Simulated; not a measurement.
# ScF3: one candidate of a structure search

Where does this trial cell of ScF3 go when cell and atoms are let free?

Program: an electronic-structure code. Level of theory: DFT PBE, scalar-relativistic, plane waves, PAW. These are calculated values, not measurements.

## Step 1: The starting structure

The structure is orthorhombic, space group Immm (No. 71). The conventional cell has a = 4.362 Å, b = 4.525 Å, c = 5.200 Å, α = 90.00°, β = 90.00°, γ = 90.00°. Around Sc (site symmetry mmm) lie 2 F at 1.50 Å. Around F (site symmetry mmm) lie 4 F at 2.36 Å and 2 Sc at 2.60 Å. Around F (site symmetry 2mm) lie 1 F at 1.35 Å and 1 Sc at 1.50 Å.

As a file:

```cif
data_structure
_symmetry_space_group_name_H-M 'P 1'
_symmetry_Int_Tables_number 1
_cell_length_a 4.0785
_cell_length_b 4.0785
_cell_length_c 4.0785
_cell_angle_alpha 115.346
_cell_angle_beta 112.622
_cell_angle_gamma 100.793
_cell_volume 51.31
loop_
_atom_site_label
_atom_site_type_symbol
_atom_site_fract_x
_atom_site_fract_y
_atom_site_fract_z
_atom_site_occupancy
Sc1 Sc 0.00000 0.00000 0.00000 1
F1 F 0.50000 0.50000 0.00000 1
F2 F 0.00000 0.34492 0.34492 1
F3 F 0.00000 0.65508 0.65508 1
```

Recipe of the guess: random cell by space group and Wyckoff sites (Immm, No. 71). Its size is a rough estimate.

## Step 2: The guess as it stands, on a coarse mesh

File input.yaml:

```yaml
crystal:
  lattice:
    - [-2.18095514, 2.26226886, 2.5999031]
    - [2.18095514, -2.26226886, 2.5999031]
    - [2.18095514, 2.26226886, -2.5999031]
  atoms:
    - { symbol: Sc, position: [0.0, 0.0, 0.0] }
    - { symbol: F, position: [0.5, 0.5, 0.0] }
    - { symbol: F, position: [0.0, 0.34491675, 0.34491675] }
    - { symbol: F, position: [0.0, 0.65508325, 0.65508325] }
basis:
  ecutwfc: 420
kpoints:
  mp_grid: { grid: [6, 6, 6] }
hamiltonian:
  xc: pbe
scf:
  occupations: { method: gaussian, width: 0.1 }
  lower_state_search: "off"
output:
  forces: true
  stress: true
  eigenvalues: true
```

Started as:

```
dft run input.yaml --threads 1 --pin off --max-ram 2560MiB --backend cpu --events-out ev --progress --plain --runs-dir out
```

Log, shortened:

```text
Warning: RAYON_NUM_THREADS=1 ignored (pool sized by the plan → 1); use --threads N
[...]
Pseudopotentials: kind: paw
Pseudopotential: Sc, paw, valence charge 11, recommended cutoff 420 eV (normal), Sc.paw
Pseudopotential: F, paw, valence charge 7, recommended cutoff 420 eV (normal), F.paw
Functional definition: PBE
[...]
Crystal: 4 atoms, lattice volume = 51.311 Å³
Basis set: ecut = 420 eV, 1013 PW (Γ), exchange–correlation on 60×60×60 points (8 copies of the dense FFT grid, shifted against one another)
Bands: 20, of which v1, the nominal top of the filled ones, is band 16 counted from 1 (15 counted from 0)
Symmetry: 8 space group operations
Space group: Immm (ITA 71), of the structure as read, at distance tolerance 3.7e-5 Å
[...]
Entropy (-TS):   -0.006568 eV (-1.642 meV/atom)
Fermi energy:    9.046978 eV
[...]
--- Forces (eV/Å), atoms counted from 1 ---
  atom   1  Sc    -0.00000000     0.00000000     0.00000000
  atom   2  F      0.00000000     0.00000000    -0.00000000
  atom   3  F     -4.92502662     0.00000000    -0.00000000
  atom   4  F      4.92502662     0.00000000     0.00000000
[...]
--- Stress (GPa, compression-positive) ---
      309.248657       0.000000      -0.000000
        0.000000      16.996909      -0.000000
       -0.000000      -0.000000     -10.987192
  P = ⅓ Tr σ = 105.0861 GPa (1050.861 kbar)
--- Band table (eV; the first three rows and the last of 46) ---
  k-point 0: bands = ["-42.2457", "-25.6755", "-23.0394", "-20.4615", "-20.4170", "-15.0521", "-11.5226", "-6.3818", "-2.4584", "-2.2646", "-0.3651", "-0.2025", "3.1177", "3.5171", "4.2648", "6.9437", "8.9989", "9.9195", "10.1150", "12.6553"]
[...]
```

Wall time 2 s (1 thread of AMD EPYC 7R43 (Zen 3), shared host); peak memory 0.4 GiB.

From the probe: pressure 105.1 GPa, largest force 4.93 eV/Å, gap on this mesh none (metal). A cheap, loose relaxation comes first.

## Step 3: Spin check on a coarse mesh

Changes to input.yaml since step 2:

```diff
@@ -7,5 +7,5 @@
     - { symbol: Sc, position: [0.0, 0.0, 0.0] }
-    - { symbol: F, position: [0.5, 0.5, 0.0] }
-    - { symbol: F, position: [0.0, 0.34491675, 0.34491675] }
-    - { symbol: F, position: [0.0, 0.65508325, 0.65508325] }
+    - { symbol: F, position: [0.5, 0.5, 0.0], spin: 1.0 }
+    - { symbol: F, position: [0.0, 0.34491675, 0.34491675], spin: 1.0 }
+    - { symbol: F, position: [0.0, 0.65508325, 0.65508325], spin: 1.0 }
 basis:
@@ -23 +23,4 @@
   eigenvalues: true
+  populations: true
+magnetization:
+  spin_polarized: true
```

Started as:

```
dft run input.yaml --threads 1 --pin off --max-ram 2560MiB --backend cpu --events-out ev --progress --plain --runs-dir out
```

Log, shortened:

```text
[...]
SCF converged after 19 iterations
Magnetization: 0.0000 μB (16.0000 up, 16.0000 down)
Absolute magnetization: 0.0000 μB (∫|ρ↑−ρ↓|, with the PAW one-centre terms)
Spin contamination: 0.0000 ħ² per cell (⟨S²⟩ above its minimum at these occupations)
[...]
        0.000000      16.997063      -0.000000
       -0.000000      -0.000000     -10.987132
  P = ⅓ Tr σ = 105.0862 GPa (1050.862 kbar)
--- Band table (eV; the first three rows and the last of 92) ---
[... band rows left out ...]
[...]
--- Löwdin populations: 4 sites ---
  site symbol       q [e]    m [muB]
     0     Sc     10.2013     0.0000
     1      F      7.6713     0.0000
     2      F      6.9941    -0.0000
     3      F      6.9941    -0.0000
  spilling = 0.004349 (of n_electrons = 32.000000)
```

Wall time 9 s (1 thread of AMD EPYC 7R43 (Zen 3), shared host); peak memory 0.43 GiB.

Per atom:

```csv
atom,Löwdin electrons
Sc1,10.20
F2,7.67
F3,6.99
F4,6.99
```

The same cell is solved with trial moments on F. The largest site moment that stays is 0.00 μB and the cell's total 0.00 μB. The workflow keeps spin only above 0.25 μB on a site, so the next run goes without spin.

[end of part 1 of 3]
